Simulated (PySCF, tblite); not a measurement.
**C3H5F3SeSi: geometry, infrared bands and NMR shifts**

What infrared bands and NMR shifts should C3H5F3SeSi (`FC(F)(F)[Se][SiH]1CC1`) show?

Programs: tblite 0.8.0 and PySCF 2.14.0, with density-fitted response routines of our own. Each step states its level of theory. These are calculated values for one molecule in the gas phase, unless marked as measured. Atoms are numbered from 0 throughout.

**1. The molecule as given**

13 atoms, charge 0, multiplicity 1; geometry from: force field or distance geometry start.

Bonds of the start (Å): F0–C1 1.40, C1–F2 1.38, C1–F3 1.37, C1–Se4 1.92, Se4–Si5 2.27, Si5–C6 1.85, C6–C7 1.53, C7–Si5 1.86, Si5–H8 1.45, C6–H9 1.10, C6–H10 1.12, C7–H11 1.12, C7–H12 1.10.

**2. Relaxing the molecule with GFN2-xTB**

What the job is given:

```
{"job": {"kind": "relax", "xc": "GFN2-xTB", "basis": "xTB"}, "charge": 0, "multiplicity": 1}
F      3.494200    -1.662600    -0.263800
C      2.420300    -0.764200    -0.155800
F      2.880800     0.509700    -0.402900
F      1.877200    -0.906000     1.093800
Se     1.082100    -1.158500    -1.479600
Si    -0.586500     0.361300    -1.269200
C     -2.017100    -0.162400    -0.225600
C     -1.137400     0.916600     0.415200
H     -0.728400     1.378900    -2.298200
H     -3.049800     0.148500    -0.460200
H     -1.978500    -1.126000     0.346200
H     -1.708000     1.867700     0.531700
H     -0.553400     0.597600     1.289400
```

Launch:

```console
$ OMP_NUM_THREADS=1 python probes_run.py task.json out
```

The driver reads the jobs from task.json and runs them one after another.

Standard output:

```text
step      E/eV     max force
  0    -762.61344    2.512
  1    -762.86650    1.299
  2    -762.96694    1.002
  3    -763.00201    0.610
  4    -763.03449    0.292
  5    -763.04215    0.264
  6    -763.05624    0.218
  7    -763.06137    0.248
  8    -763.06919    0.261
  9    -763.07643    0.344
 10    -763.08243    0.248
 11    -763.08552    0.150
 12    -763.08789    0.176
 13    -763.09051    0.178
 14    -763.09284    0.167
 15    -763.09437    0.102
 16    -763.09554    0.112
 17    -763.09696    0.146
 18    -763.09885    0.208
 19    -763.10099    0.185
 20    -763.10289    0.124
 21    -763.10445    0.099
 22    -763.10599    0.128
 23    -763.10785    0.159
 24    -763.11007    0.136
 25    -763.11247    0.136
 26    -763.11472    0.115
 27    -763.11665    0.116
 28    -763.11835    0.098
 29    -763.11992    0.106
 30    -763.12130    0.107
 31    -763.12249    0.094
 32    -763.12370    0.092
 33    -763.12505    0.085
 34    -763.12634    0.090
 35    -763.12719    0.065
 36    -763.12759    0.050
 37    -763.12786    0.048
 38    -763.12825    0.060
 39    -763.12875    0.062
 40    -763.12921    0.047
 41    -763.12950    0.045
 42    -763.12973    0.043
 43    -763.13001    0.052
 44    -763.13038    0.065
 45    -763.13074    0.053
 46    -763.13101    0.042
 47    -763.13121    0.048
 48    -763.13145    0.053
 49    -763.13180    0.059
 50    -763.13225    0.058
 51    -763.13267    0.050
 52    -763.13298    0.044
 53    -763.13319    0.033
 54    -763.13338    0.038
 55    -763.13357    0.037
 56    -763.13375    0.048
 57    -763.13392    0.040
 58    -763.13406    0.039
 59    -763.13421    0.036
 60    -763.13438    0.046
 61    -763.13462    0.068
 62    -763.13494    0.067
 63    -763.13534    0.073
 64    -763.13588    0.087
 65    -763.13643    0.080
 66    -763.13696    0.054
 67    -763.13729    0.039
 68    -763.13746    0.030
 69    -763.13755    0.024
 70    -763.13763    0.023
 71    -763.13774    0.028
 72    -763.13784    0.029
 73    -763.13793    0.024
 74    -763.13802    0.024
 75    -763.13812    0.026
 76    -763.13822    0.025
 77    -763.13829    0.019
 78    -763.13833    0.016
 79    -763.13838    0.016
 80    -763.13843    0.017
 81    -763.13850    0.021
 82    -763.13860    0.024
 83    -763.13872    0.029
 84    -763.13890    0.040
 85    -763.13913    0.050
 86    -763.13940    0.041
 87    -763.13962    0.030
 88    -763.13978    0.030
 89    -763.13996    0.037
 90    -763.14022    0.052
 91    -763.14054    0.053
 92    -763.14087    0.054
 93    -763.14116    0.038
 94    -763.14140    0.053
 95    -763.14164    0.047
 96    -763.14209    0.036
 97    -763.14258    0.032
 98    -763.14315    0.041
 99    -763.14353    0.034
100    -763.14328    0.123
101    -763.14374    0.037
102    -763.14381    0.028
103    -763.14393    0.035
104    -763.14409    0.046
105    -763.14440    0.040
106    -763.14500    0.047
107    -763.14576    0.083
108    -763.14630    0.146
109    -763.14485    0.270
110    -763.14710    0.095
111    -763.14723    0.064
112    -763.14776    0.046
113    -763.14795    0.027
114    -763.14812    0.038
115    -763.14823    0.033
116    -763.14831    0.020
117    -763.14834    0.016
118    -763.14836    0.012
119    -763.14837    0.008
```

Relaxation path: (not every step is listed)

```
step  energy from step 0 (eV)  largest force (eV/Å)
   0                   0.0000                2.5117
   1                  -0.2531                1.2993
   2                  -0.3535                1.0018
   3                  -0.3886                0.6096
   4                  -0.4211                0.2923
   5                  -0.4287                0.2640
   6                  -0.4428                0.2175
   7                  -0.4479                0.2481
   8                  -0.4558                0.2606
  18                  -0.4854                0.2082
  28                  -0.5049                0.0978
  38                  -0.5148                0.0595
  48                  -0.5180                0.0531
  58                  -0.5206                0.0386
  68                  -0.5240                0.0298
  78                  -0.5249                0.0157
  88                  -0.5263                0.0302
  98                  -0.5297                0.0412
 108                  -0.5329                0.1465
 114                  -0.5347                0.0385
 115                  -0.5348                0.0333
 116                  -0.5349                0.0202
 117                  -0.5349                0.0162
 118                  -0.5349                0.0122
 119                  -0.5349                0.0082
```

Distances of close pairs at the start and the end, largest changes first:

```
   bond  before (Å)  after (Å)  change (Å)
  F0–C1       1.404      1.326      -0.078
Se4–Si5       2.267      2.310      +0.043
 C6–H10       1.121      1.081      -0.040
  C1–F2       1.377      1.338      -0.039
 C7–H11       1.115      1.079      -0.036
  C1–F3       1.370      1.335      -0.035
 Si5–C6       1.847      1.882      +0.035
 Si5–C7       1.857      1.885      +0.027
```

The final coordinates are the input of the step that follows.

**3. Harmonic vibrations with GFN2-xTB**

What the job is given:

```
{"job": {"kind": "ir", "xc": "GFN2-xTB", "basis": "xTB"}, "charge": 0, "multiplicity": 1}
F      3.522141    -1.412804    -0.313988
C      2.451536    -0.630349    -0.332344
F      2.744711     0.442617    -1.076547
F      2.245955    -0.188126     0.910139
Se     0.914367    -1.596974    -1.033472
Si    -0.450300     0.266398    -1.008553
C     -2.171303    -0.060661    -0.322059
C     -1.236444     0.678465     0.653886
H     -0.096721     1.214712    -2.048944
H     -3.005805     0.512562    -0.694705
H     -2.466725    -1.059809    -0.035208
H     -1.504767     1.699541     0.878718
H     -0.951034     0.134914     1.544100
```

Standard output:

```text
mode    cm-1     km/mol
  1      16.8      0.43
  2      33.9      0.15
  3      78.9      0.89
  4     120.9      5.59
  5     155.1      2.78
  6     251.8      3.02
  7     254.1      1.22
  8     302.9     19.05
  9     331.4     38.03
 10     423.9     31.97
 11     468.4     12.16
 12     475.1      9.66
 13     565.9    184.53
 14     649.2     30.94
 15     678.7      4.80
 16     709.5     30.60
 17     730.8     38.02
 18     748.2     81.62
 19     851.6     72.71
 20    1010.3    289.36
 21    1017.5     16.45
 22    1043.9    213.23
 23    1047.1     69.49
 24    1074.1     40.00
 25    1087.5    291.27
 26    1142.2      0.05
 27    1411.9      3.64
 28    1433.8      1.05
 29    2343.8    221.21
 30    3060.2      3.05
 31    3069.3      3.78
 32    3084.0      6.34
 33    3099.4     31.28
```

The strongest bands and the atoms that carry them (share of the mass-weighted mode):

```
cm⁻¹  km/mol                                  atoms
 566   184.5                                H8 94 %
 748    81.6  H10 22 %, H12 21 %, H9 21 %, H11 19 %
 852    72.7  H12 25 %, H11 24 %, H10 24 %, H9 23 %
1010   289.4              C1 61 %, F2 20 %, F3 12 %
1044   213.2                       C1 55 %, F3 13 %
1047    69.5   H12 17 %, C1 15 %, H11 15 %, C7 14 %
1088   291.3                       C1 70 %, F0 26 %
2344   221.2                                H8 96 %
```

**4. Shielding tensors: PBE0/pcSseg-1**

Same as in step 3 but for these lines:

```diff
@@ -1,2 +1,2 @@
-{"job": {"kind": "ir", "xc": "GFN2-xTB", "basis": "xTB"}, "charge": 0, "multiplicity": 1}
+{"job": {"kind": "nmr", "xc": "PBE0", "basis": "pcSseg-1"}, "charge": 0, "multiplicity": 1}
 F      3.522141    -1.412804    -0.313988
```

Method: GIAO PBE0/pcSseg-1 NMR shielding, non-relativistic, gas phase.

Standard output:

```text
coarse grid: 57544 points
cycle   1  E = -3106.5784276783  dE =  2.014e-01  |g| = 1.148e+00  |ddm| = 3.438e+00
cycle   2  E = -3106.3147328993  dE =  2.637e-01  |g| = 1.594e+00  |ddm| = 1.552e+00
cycle   3  E = -3106.7571076990  dE = -4.424e-01  |g| = 1.767e-01  |ddm| = 1.160e+00
cycle   4  E = -3106.7625306551  dE = -5.423e-03  |g| = 4.850e-02  |ddm| = 1.917e-01
cycle   5  E = -3106.7629133305  dE = -3.827e-04  |g| = 1.612e-02  |ddm| = 5.197e-02
cycle   6  E = -3106.7629671257  dE = -5.380e-05  |g| = 2.901e-03  |ddm| = 1.461e-02
cycle   7  E = -3106.7629685713  dE = -1.446e-06  |g| = 1.047e-03  |ddm| = 3.877e-03
final grid: 120296 points
cycle   8  E = -3106.7630727229  dE =  1.705e-07  |g| = 1.436e-03  |ddm| = 3.098e-03
cycle   9  E = -3106.7630722089  dE =  5.140e-07  |g| = 2.078e-03  |ddm| = 3.655e-03
cycle  10  E = -3106.7630732324  dE = -1.023e-06  |g| = 1.363e-04  |ddm| = 2.049e-03
cycle  11  E = -3106.7630732368  dE = -4.441e-09  |g| = 1.567e-05  |ddm| = 1.380e-04
cycle  12  E = -3106.7630732368  dE = -4.457e-11  |g| = 4.782e-06  |ddm| = 2.345e-05
converged SCF energy = -3106.7630732368

GIAO shielding tensors (ppm)
atom      isotropic    diamagn.    paramagn.     s11        s22        s33       span
  0 F      219.263     467.452    -248.189    142.630    201.247    313.912    171.281
  1 C       40.621     243.424    -202.803     25.076     36.902     59.886     34.810
  2 F      203.174     475.020    -271.846    125.969    168.645    314.908    188.939
  3 F      203.019     477.906    -274.888    127.790    172.605    308.661    180.871
  4 Se    1552.062    3001.417   -1449.354    983.357   1426.542   2246.288   1262.931
  5 Si     445.928     880.468    -434.540    310.418    341.990    685.375    374.957
  6 C      186.377     255.944     -69.567    166.561    184.458    208.111     41.550
  7 C      182.695     254.693     -71.998    158.377    179.769    209.939     51.562
  8 H       27.249      28.301      -1.052     20.784     24.815     36.148     15.364
  9 H       30.615      29.716       0.899     25.069     26.271     40.506     15.436
 10 H       30.596      30.972      -0.377     24.959     27.673     39.155     14.196
 11 H       30.667      30.949      -0.282     25.005     26.768     40.229     15.224
 12 H       30.537      32.188      -1.651     25.554     27.620     38.436     12.882
```

It took 55 s on 1 thread of Arm Neoverse N1, shared host; peak memory 0.78 GiB.

The references, computed at this level on geometries of the same kind, shield at (ppm): ¹H TMS 31.72, ¹³C TMS 186.9, ²⁹Si TMS 349.2, ¹⁹F CFCl3 170.9, ⁷⁷Se Me2Se 1758. Their shielding less the atom's gives the shift. The references are single molecules in the gas phase, so shifts against H2O, NH3, PH3, H3PO4 or CFCl3 are not on the usual liquid scales and can be off by tens of ppm. Atoms listed in one row are averaged.

```
     atoms                                                    environment  σ (ppm)  δ (ppm)
        C1                                                     CF3 carbon     40.6    146.3
    C6, C7                                     three-membered-ring carbon    184.5      2.4
        H8  hydrogen on a silicon bonded to 2 C, Se, in a 3-membered ring    27.25     4.47
  H10, H12                       hydrogen on a three-membered-ring carbon    30.57     1.15
   H9, H11                       hydrogen on a three-membered-ring carbon    30.64     1.08
F0, F2, F3                                        fluorine of a CF3 group    208.5    -37.5
       Se4                                       selenium bonded to C, Si     1552      206
       Si5             silicon bonded to 2 C, Se, H, in a 3-membered ring    445.9    -96.8
```

The run also stored atomic charges by several schemes (e):

```
     atoms  Mulliken    IAO  Hirshfeld  ESP fit
F0, F2, F3     -0.25  -0.27      -0.09    -0.08
        C1      0.70   0.67       0.22     0.18
       Se4     -0.30  -0.06      -0.04    -0.09
       Si5      0.62   0.64       0.27     0.18
    C6, C7     -0.45  -0.51      -0.16    -0.29
```

Mayer bond orders: F0–C1 1.02, C1–F2 0.98, C1–F3 1.00, C1–Se4 0.99, Se4–Si5 0.90, Si5–C6 0.97, C6–C7 0.90, C7–Si5 0.95.

Ring of atoms Si5, C6, C7: NICS(0) -25.3, NICS(1) -7.2, NICS(1)zz -14.7 ppm (means of both faces).

In rings of three or four atoms NICS is ruled by the nearby σ bonds, so it says little on aromaticity.

**5. What came out**

| quantity | value |
| --- | --- |
| strongest single infrared mode (GFN2-xTB) | 1088 cm⁻¹, 291 km/mol |
| zero-point energy (GFN2-xTB) | 46.8 kcal/mol |
| ¹³C shifts against TMS (PBE0/pcSseg-1, means over atoms taken as alike) | 146.3, 2.4 ppm |
| ¹H shifts against TMS (PBE0/pcSseg-1, means over atoms taken as alike) | 4.47, 1.15, 1.08 ppm |
| ¹⁹F shifts against CFCl3 (PBE0/pcSseg-1, means over atoms taken as alike) | -37.5 ppm |
| ⁷⁷Se shifts against Me2Se (PBE0/pcSseg-1) | 206 ppm |
| ²⁹Si shifts against TMS (PBE0/pcSseg-1) | -96.8 ppm |

What this shows: The optimisation took 119 steps and gained 0.535 eV; among the close pairs (by a distance rule), F0–C1 changed most, from 1.404 to 1.326 Å. No mode is imaginary among the 33: a minimum at this level. The strongest single mode, at 1088 cm⁻¹, moves mainly C1. Unscaled tight-binding wavenumbers are off by several per cent, some by more. Its intensities can rank the bands wrongly. At PBE0/pcSseg-1: Shielding is most anisotropic at Se4 (span 1263 ppm, paramagnetic term -1449 ppm). Spin-orbit coupling is left out, which matters for shieldings and couplings at and beside the heavy atoms.
